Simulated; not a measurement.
# CsCaF3 (Pm-3m): breakdown of dispersion, smearing and cutoff terms

Aim: a breakdown of dispersion, smearing and cutoff terms, for CsCaF3 (Pm-3m), run from a script.

Program: an electronic-structure code, driven from Python. The levels of theory stand in the script. These are calculated values, not measurements.

### 1 The structure

The structure is cubic, space group Pm-3m (No. 221). The conventional cell has a = 4.521 Å, b = 4.521 Å, c = 4.521 Å, α = 90.00°, β = 90.00°, γ = 90.00°. Cs (site symmetry m-3m) is surrounded by 12 F at 3.20 Å. Ca (site symmetry m-3m) has 6 F at 2.26 Å as nearest neighbours. F (site symmetry 4/mmm) has 2 Ca at 2.26 Å and 4 Cs at 3.20 Å as nearest neighbours.

Input file cscaf3.extxyz:

```xyz
5
Lattice="4.52053103 0.0 0.0 0.0 4.52053103 0.0 0.0 0.0 4.52053103" Properties=species:S:1:pos:R:3 pbc="T T T"
Cs    0.00000000    0.00000000    0.00000000
Ca    2.26026551    2.26026551    2.26026551
F     0.00000000    2.26026551    2.26026551
F     2.26026551    0.00000000    2.26026551
F     2.26026551    2.26026551    0.00000000
```

### 2 Script

terms_cscaf3.py reads:

```python
# -*- coding: utf-8 -*-
import dft

cscaf3 = dft.Crystal.from_extxyz('cscaf3.extxyz')

model = (
    cscaf3.calculation()
    .kpoints(4)
    .eigensolver('auto', full_accuracy=True)
    .scf(tolerance=1e-08, max_iterations=200)
    .occupations('Fixed')
    .mixing('broyden', preconditioner='none')
)
with_term = model.functional('pbesol', dispersion='d3bjatm').basis(380).cutoff_correction(630).run(threads=1, pin='off').report
without = model.functional('pbesol').basis(380).run(threads=1, pin='off').report
finer = model.functional('pbesol').basis(630).run(threads=1, pin='off').report
removed = dft.free_energy_without(with_term, dft.EnergyTerm.DISPERSION)
print(f'dispersion term            {with_term["components"]["e_disp"]:.5f} eV')
print(f'F less dispersion          {removed:.5f} eV, run without it {without["free_energy_ev"]:.5f} eV')
print(f'F less smearing term       {dft.free_energy_without(without, dft.EnergyTerm.SMEARING):.5f} eV')
print(f'estimated gain to 630 eV   {with_term["cutoff_correction"]["energy_ev"]:.5f} eV, found {finer["free_energy_ev"] - without["free_energy_ev"]:.5f} eV')
```

### 3 Launch

Launch:

```console
$ python terms_cscaf3.py
```

Standard output:

```text
DeckWarning: basis.ecutwfc = 380 eV is below the records' recommended 420 eV, and the density's cutoff is lower with it unless basis.ecutrho_ratio is high enough to keep the records' density cutoff: compare with a run at a higher cutoff
dispersion term            -0.71982 eV
F less dispersion          -9789.78114 eV, run without it -9789.78114 eV
F less smearing term       -9789.78114 eV
estimated gain to 630 eV   -0.10861 eV, found -0.10805 eV
```

(Warnings from the package without file and line.)

It took 17 s on 1 thread of Intel Xeon Platinum 8375C at 2.90GHz (Ice Lake), shared host; peak memory 0.47 GiB.

Lines on the test bed's own set-up are left out of the output.

A comment line of the script is reworded here; the code is as run.

### 4 What each run gave

The 3 runs, in the order started:

```tsv
run	cutoff (eV)	dispersion	energy (eV/atom)	gap on the mesh (eV)	SCF cycles	CPU time (s)
1	380	d3bjatm	-1958.1002	6.98	7	4.4
2	380	not set	-1957.9562	6.98	7	3.2
3	630	not set	-1957.9778	6.98	6	7
```

### 5 Results

| quantity | value |
| --- | --- |
| dispersion term | -0.71982 eV |
| runs compared | 3 |

All 3 runs converged (6 to 7 cycles). The cutoff lies under the one recommended for these potentials in some of the runs. This cell is a computed structure, which may not be the phase found in nature.
